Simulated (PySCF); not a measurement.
# C₂HBrFN: NMR shieldings

Wanted: NMR shieldings for C₂HBrFN (`N#C[C@H](F)Br`).

Computed with PySCF 2.14.0 and routines of our own; the level stands in each step. Atoms count from 0.

## 1. The starting structure

6 atoms, charge 0, multiplicity 1; geometry from: GFN2-xTB.

## 2. Relaxing the molecule at PBE0-D3(BJ)/def2-SVP

The job: settings as JSON, then the geometry in Å.

```
{"job": {"xc": "PBE0", "basis": "def2-SVP", "d3": "d3bj", "grid": 1, "maxiter": 30, "shake": 0.01, "kind": "geom"}, "charge": 0, "multiplicity": 1}
N      2.165650     0.325670    -0.060130
C      1.030640     0.086740    -0.008120
C     -0.398720    -0.212460     0.060410
F     -0.721410    -1.105080    -0.868620
Br    -1.389300     1.462180    -0.225770
H     -0.662710    -0.587060     1.057570
```

Command:

```console
> OMP_NUM_THREADS=1 python heavy_run.py task.json out
```

This one command runs all jobs of the session in turn.

Output:

```text
step   0  E = -2804.48821330  max force = 0.013603
step   1  E = -2804.47782184  max force = 0.119150
step   2  E = -2804.48657984  max force = 0.022035
step   3  E = -2804.48785990  max force = 0.011183
step   4  E = -2804.48870709  max force = 0.003843
step   5  E = -2804.48872275  max force = 0.001110
step   6  E = -2804.48872550  max force = 0.000307
optimisation converged
```

Wall time 16 s (1 thread of Intel Xeon 6975P-C, shared host); peak memory 0.38 GiB.

The steps of the relaxation: (the energy doesn't fall at every step)

```tsv
step	energy from step 0 (eV)	largest force component (eV/Å)
0	0.0000	0.6995
1	0.2828	6.1269
2	0.0444	1.1331
3	0.0096	0.5751
4	-0.0134	0.1976
5	-0.0139	0.0571
6	-0.0139	0.0158
```

Close pairs (by a distance rule), those that changed most:

```tsv
bond	before (Å)	after (Å)	change (Å)
C2–Br4	1.967	1.942	-0.024
C2–F3	1.328	1.343	+0.015
N0–C1	1.161	1.156	-0.005
C2–H5	1.097	1.100	+0.003
C1–C2	1.462	1.463	+0.001
```

The end geometry stands in the next job.

```tsv
at the end point	value
point group (found at 0.08 Å tolerance)	C1
rotational constants (GHz, main isotopes)	5.655, 2.080, 1.577
dipole moment (D)	2.48
```

## 3. NMR shieldings: PBE0/pcSseg-1 Br:us-x2c-TZVPall-2c, spin–orbit

The job: settings as JSON, then the geometry in Å.

```
{"job": {"kind": "hnmr", "xc": "PBE0", "basis": {"default": "pcSseg-1", "Br": "us-x2c-TZVPall-2c"}, "rel": "so"}, "charge": 0, "multiplicity": 1}
N      0.298848     2.087021    -0.580546
C      0.187443     0.974449    -0.286811
C      0.086880    -0.439860     0.071880
F      0.161651    -1.213180    -1.023215
Br    -1.586756    -0.748978     1.007536
H      0.885134    -0.712062     0.778243
```

Method: PBE0/pcSseg-1 Br:us-x2c-TZVPall-2c GIAO NMR shielding, X2C with spin-orbit coupling, screened-nuclear two-electron part, Gaussian nuclei, gas phase.

Output:

```text
spin-free SCF
coarse grid: 30584 points
cycle   1  E = -2837.1253039391  dE =  6.103e-01  |g| = 7.017e-01  |ddm| = 2.484e+00
cycle   2  E = -2836.7873206703  dE =  3.380e-01  |g| = 1.455e+00  |ddm| = 1.336e+00
cycle   3  E = -2837.2174740698  dE = -4.302e-01  |g| = 2.007e-01  |ddm| = 9.853e-01
cycle   4  E = -2837.2237227354  dE = -6.249e-03  |g| = 8.807e-02  |ddm| = 1.576e-01
cycle   5  E = -2837.2252260401  dE = -1.503e-03  |g| = 1.329e-02  |ddm| = 5.970e-02
cycle   6  E = -2837.2252436969  dE = -1.766e-05  |g| = 2.111e-03  |ddm| = 8.349e-03
cycle   7  E = -2837.2252444777  dE = -7.808e-07  |g| = 7.222e-04  |ddm| = 1.944e-03
final grid: 63464 points
cycle   8  E = -2837.2252387559  dE =  7.133e-08  |g| = 1.008e-03  |ddm| = 1.249e-03
cycle   9  E = -2837.2252384136  dE =  3.423e-07  |g| = 1.641e-03  |ddm| = 1.683e-03
cycle  10  E = -2837.2252389398  dE = -5.263e-07  |g| = 3.526e-04  |ddm| = 1.120e-03
cycle  11  E = -2837.2252389671  dE = -2.730e-08  |g| = 3.256e-05  |ddm| = 2.261e-04
cycle  12  E = -2837.2252389673  dE = -1.928e-10  |g| = 3.758e-06  |ddm| = 2.597e-05
converged SCF energy = -2837.2252389673
two-component SCF
cycle   1  E = -2837.1598837328  dE = -2.837e+03  |FDS-SDF| = 8.966e+00
cycle   2  E = -2837.3005274237  dE = -1.406e-01  |FDS-SDF| = 9.447e-02
cycle   3  E = -2837.3006639671  dE = -1.365e-04  |FDS-SDF| = 3.601e-03
cycle   4  E = -2837.3006775794  dE = -1.361e-05  |FDS-SDF| = 1.479e-03
cycle   5  E = -2837.3006798733  dE = -2.294e-06  |FDS-SDF| = 9.407e-04
cycle   6  E = -2837.3006803733  dE = -5.000e-07  |FDS-SDF| = 2.113e-04
cycle   7  E = -2837.3006803853  dE = -1.201e-08  |FDS-SDF| = 1.684e-04
cycle   8  E = -2837.3006803912  dE = -5.931e-09  |FDS-SDF| = 3.738e-05
converged, E = -2837.3006803912

Field gradients (au) and densities at the nuclei (bohr^-3)
atom        Vxx        Vyy        Vzz        centre      nuclear mean
  0 N      0.4389     0.5592    -0.9981        186.898        186.897
  1 C      0.1548     0.1794    -0.3341        114.915        114.915
  2 C      0.0577     0.3440    -0.4017        114.369        114.369
  3 F     -1.4458    -1.7552     3.2010        407.268        407.267
  4 Br    -4.0230    -4.6009     8.6239      39258.622      39230.152
  5 H     -0.1271    -0.1401     0.2672          0.382          0.382
without picture change
  4 Br                           8.9079                     60006.220

Core orbital energies (eV)
atom   shell        mean    spread
  4 Br 1s       -13366.790   0.000
  4 Br 2s        -1755.926   0.000
  4 Br 3s         -248.104   0.000
  4 Br 4s          -23.197   0.000
  4 Br 2p1/2     -1579.489   0.000
  4 Br 2p3/2     -1532.241   0.072
  4 Br 3p1/2      -186.381   0.000
  4 Br 3p3/2      -179.452   0.222
  4 Br 3d3/2       -72.431   0.252
  4 Br 3d5/2       -71.363   0.339

Shielding tensors (ppm)
atom      isotropic    diamagn.    paramagn.     s11        s22        s33       span
  0 N       -59.49      336.92     -396.41    -222.01    -196.92     240.46     462.47
  1 C        66.06      260.89     -194.82     -55.61     -45.65     299.46     355.07
  2 C       115.50      234.99     -119.49      72.05     104.10     170.34      98.29
  3 F       342.54      468.93     -126.40     285.57     323.88     418.17     132.60
  4 Br     2157.35     2985.96     -828.61    1317.02    2014.21    3140.82    1823.80
  5 H        24.85       25.07       -0.22      20.62      23.60      30.33       9.71
```

Run time: 32 s. Hardware: 1 thread of Intel Xeon 6975P-C, shared host; peak memory 0.92 GiB.

In short:

```tsv
quantity	value
energy from spin-orbit coupling	-0.0754 Eh
```

## 4. NMR shieldings: PBE0/pcSseg-1 Br:us-x2c-TZVPall-2c, spin-free

The job: settings as JSON, then the geometry in Å.

```
{"job": {"kind": "hnmr", "xc": "PBE0", "basis": {"default": "pcSseg-1", "Br": "us-x2c-TZVPall-2c"}, "rel": "sf"}, "charge": 0, "multiplicity": 1}
N      0.298848     2.087021    -0.580546
C      0.187443     0.974449    -0.286811
C      0.086880    -0.439860     0.071880
F      0.161651    -1.213180    -1.023215
Br    -1.586756    -0.748978     1.007536
H      0.885134    -0.712062     0.778243
```

Method: PBE0/pcSseg-1 Br:us-x2c-TZVPall-2c GIAO NMR shielding, spin-free X2C, Gaussian nuclei, gas phase.

Output:

```text
spin-free SCF
coarse grid: 30584 points
cycle   1  E = -2837.1253039391  dE =  6.103e-01  |g| = 7.017e-01  |ddm| = 2.484e+00
cycle   2  E = -2836.7873206703  dE =  3.380e-01  |g| = 1.455e+00  |ddm| = 1.336e+00
cycle   3  E = -2837.2174740698  dE = -4.302e-01  |g| = 2.007e-01  |ddm| = 9.853e-01
cycle   4  E = -2837.2237227354  dE = -6.249e-03  |g| = 8.807e-02  |ddm| = 1.576e-01
cycle   5  E = -2837.2252260401  dE = -1.503e-03  |g| = 1.329e-02  |ddm| = 5.970e-02
cycle   6  E = -2837.2252436969  dE = -1.766e-05  |g| = 2.111e-03  |ddm| = 8.349e-03
cycle   7  E = -2837.2252444777  dE = -7.808e-07  |g| = 7.222e-04  |ddm| = 1.944e-03
final grid: 63464 points
cycle   8  E = -2837.2252387559  dE =  7.133e-08  |g| = 1.008e-03  |ddm| = 1.249e-03
cycle   9  E = -2837.2252384136  dE =  3.423e-07  |g| = 1.641e-03  |ddm| = 1.683e-03
cycle  10  E = -2837.2252389398  dE = -5.263e-07  |g| = 3.526e-04  |ddm| = 1.120e-03
cycle  11  E = -2837.2252389671  dE = -2.730e-08  |g| = 3.256e-05  |ddm| = 2.261e-04
cycle  12  E = -2837.2252389673  dE = -1.928e-10  |g| = 3.758e-06  |ddm| = 2.597e-05
converged SCF energy = -2837.2252389673
check of the scalar solution
cycle   1  E = -2837.2252389673  dE = -2.837e+03  |FDS-SDF| = 3.758e-06
cycle   2  E = -2837.2252389673  dE =  9.095e-13  |FDS-SDF| = 3.047e-06
converged, E = -2837.2252389673

Field gradients (au) and densities at the nuclei (bohr^-3)
atom        Vxx        Vyy        Vzz        centre      nuclear mean
  0 N      0.4392     0.5590    -0.9982        186.898        186.898
  1 C      0.1547     0.1793    -0.3340        114.915        114.915
  2 C      0.0584     0.3440    -0.4023        114.368        114.368
  3 F     -1.4455    -1.7558     3.2013        407.268        407.267
  4 Br    -4.0291    -4.6082     8.6373      39255.958      39227.488
  5 H     -0.1271    -0.1401     0.2672          0.382          0.382
without picture change
  4 Br                           8.9261                     60006.758

Core orbital energies (eV)
atom   shell        mean    spread
  4 Br 1s       -13366.989   0.000
  4 Br 2s        -1755.963   0.000
  4 Br 3s         -248.111   0.000
  4 Br 4s          -23.198   0.000
  4 Br 2p        -1547.739   0.110
  4 Br 3p         -181.723   0.346
  4 Br 3d          -71.792   0.381

Shielding tensors (ppm)
atom      isotropic    diamagn.    paramagn.     s11        s22        s33       span
  0 N       -61.24      336.26     -397.50    -223.86    -198.52     238.67     462.53
  1 C        65.45      260.75     -195.29     -57.84     -45.46     299.66     357.51
  2 C        97.70      234.55     -136.85      47.01      99.54     146.54      99.54
  3 F       339.82      468.91     -129.10     281.80     322.30     415.35     133.54
  4 Br     1820.34     3135.07    -1314.73     889.05    1621.78    2950.18    2061.13
  5 H        24.87       25.06       -0.19      20.64      23.66      30.30       9.65
```

It took 11 s on 1 thread of Intel Xeon 6975P-C, shared host; peak memory 0.86 GiB.

## 5. Shieldings side by side

```tsv
run	Br4	C2	F3	N0	C1	H5	time
step 3, PBE0/pcSseg-1 Br:us-x2c-TZVPall-2c, spin–orbit	2157.3	115.5	342.5	-59.5	66.1	24.9	32 s
step 4, PBE0/pcSseg-1 Br:us-x2c-TZVPall-2c, spin-free	1820.3	97.7	339.8	-61.2	65.5	24.9	11 s
```

## 6. Summary of results

```
                                                                                quantity                                                           value
                                                                             point group                                                              C1
                                                    rotational constants (main isotopes)                                            5.65, 2.08, 1.58 GHz
energy from spin-orbit coupling (step 3, PBE0/pcSseg-1 Br:us-x2c-TZVPall-2c, spin–orbit)                                                      -0.0754 Eh
                     shieldings (step 3, PBE0/pcSseg-1 Br:us-x2c-TZVPall-2c, spin–orbit)  N0 -59.5, C1 66.1, C2 115.5, F3 342.5, Br4 2157.3, H5 24.9 ppm
                      shieldings (step 4, PBE0/pcSseg-1 Br:us-x2c-TZVPall-2c, spin-free)   N0 -61.2, C1 65.5, C2 97.7, F3 339.8, Br4 1820.3, H5 24.9 ppm
```

**Reading.** The optimisation took 6 steps and gained 0.014 eV; among the close pairs (by a distance rule), C2–Br4 changed most, from 1.967 to 1.942 Å. No frequency check was run at this level, so the end point may be a saddle. In step 3, Br4 has the widest tensor, 1824 ppm. Br4 moves most between the runs, by 337 ppm; the labels say what changes from run to run.
